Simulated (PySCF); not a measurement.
# CaF (SMILES [F][Ca]): U-wB97M-V/def2-TZVPP

What is the vertical doublet–quartet gap of CaF at U-wB97M-V/def2-TZVPP? Input form: a Python script.

The results are computed with PySCF 2.14.0.

7 further runs of the same task are left out: 1 that didn't finish, 6 set aside as unsound or not needed.

### 1 The structure to begin with

The species is CaF (2 atoms), meant as a doublet with charge 0. SMILES: `[F][Ca]`. The shape comes from GFN2-xTB, which is rough for such elements, and wasn't checked as a minimum.

Bond lengths: F1–Ca2 1.853 Å.

### 2 A single-point energy at U-wB97M-V/def2-TZVPP

File job.py:

```python
from pyscf import gto, dft

mol = gto.Mole()
mol.atom = '''
F      0.000000     0.000000     0.000000
Ca     0.000000     0.000000     1.852950
'''
mol.max_memory = 1860
mol.verbose = 3
mol.spin = 1
mol.basis = 'def2-tzvpp'
mol.build()

myscf = dft.UKS(mol)
myscf.xc = 'wb97m-v'
myscf.conv_tol = 1e-10
myscf.grids.level = 5
myscf.nlcgrids.level = 1
myscf.kernel()
if not myscf.converged:
    myscf = myscf.newton().run(myscf.mo_coeff, myscf.mo_occ)

etot = myscf.e_tot
print(f'total energy: {etot:.8f} hartree')
```

Run with:

```sh
$ OMP_NUM_THREADS=1 python job.py
```

Log:

```text
WARN: HOMO -0.187032493392095 >= LUMO -0.187032493392067

converged SCF energy = -777.466952770259  <S^2> = 0.75008837  2S+1 = 2.0000884
total energy: -777.46695277 hartree
```

Wall time 29 s (1 thread of Arm Neoverse V1, shared host); peak memory 0.36 GiB.

### 3 The quartet

File start.xyz:

```xyz
2

F      0.000000     0.000000     0.000000
Ca     0.000000     0.000000     1.852950
```

File calc.py:

```python
from pyscf import gto, dft

mol = gto.M(
    atom='start.xyz',
    basis='def2-tzvpp',
    charge=0,
    verbose=3,
    spin=3,
    max_memory=1860,
)

ks = dft.UKS(mol)
ks.xc = 'wb97m-v'
ks.conv_tol = 1e-10
ks.grids.level = 5
ks.nlcgrids.level = 1
ks.kernel()
if not ks.converged:
    ks = ks.newton().run(ks.mo_coeff, ks.mo_occ)

energy = ks.e_tot
print(f'total energy: {energy:.8f} hartree')
```

Run with:

```sh
$ OMP_NUM_THREADS=1 python calc.py
```

Log:

```text
WARN: HOMO 0.00978338100380595 >= LUMO -0.607461230792133

WARN: HOMO -0.130632117218468 >= LUMO -0.390819129463289

WARN: HOMO -0.127613777383715 >= LUMO -0.327824656095089

WARN: HOMO -0.127651032739728 >= LUMO -0.326360429341072

WARN: HOMO -0.128219662999989 >= LUMO -0.321495443590372

WARN: HOMO -0.128519483317405 >= LUMO -0.32004886051336

WARN: HOMO -0.12932333995532 >= LUMO -0.31823885809051

WARN: HOMO -0.129793063982788 >= LUMO -0.316869535091534

WARN: HOMO -0.130269109934858 >= LUMO -0.315848122389468

WARN: HOMO -0.131292450262684 >= LUMO -0.314734673629388

WARN: HOMO -0.130911941859857 >= LUMO -0.314380231883618

WARN: HOMO -0.130918699029721 >= LUMO -0.314476902047531

WARN: HOMO -0.131068929100742 >= LUMO -0.314507903926938

WARN: HOMO -0.131027722561349 >= LUMO -0.31448057338703

WARN: HOMO -0.131006362392164 >= LUMO -0.314469464919391

WARN: HOMO -0.131018284305497 >= LUMO -0.314473757981055

WARN: HOMO -0.131017416925445 >= LUMO -0.31447041656866

WARN: HOMO -0.131016006347885 >= LUMO -0.314469819465927

WARN: HOMO -0.131016043798731 >= LUMO -0.314469714521316

converged SCF energy = -777.132738112535  <S^2> = 3.75187  2S+1 = 4.0009349
total energy: -777.13273811 hartree
```

Run time: 41 s. Hardware: 1 thread of Arm Neoverse V1, shared host; peak memory 0.36 GiB.

### 4 Outcome

At U-wB97M-V/def2-TZVPP:

```
                                        quantity          value
                           doublet: total energy  -777.46695 Eh
                          doublet: dipole moment         2.59 D
     doublet: HOMO energy (highest over α and β)       -5.43 eV
      doublet: LUMO energy (lowest over α and β)        0.12 eV
                                   doublet: ⟨S²⟩          0.750
                           quartet: total energy  -777.13274 Eh
                          quartet: dipole moment         2.93 D
     quartet: HOMO energy (highest over α and β)       -3.57 eV
                                   quartet: ⟨S²⟩          3.752
vertical energy of the quartet above the doublet       9.094 eV
```

**Reading.** At this shape the quartet lies 9.09 eV (210 kcal/mol) above the doublet.
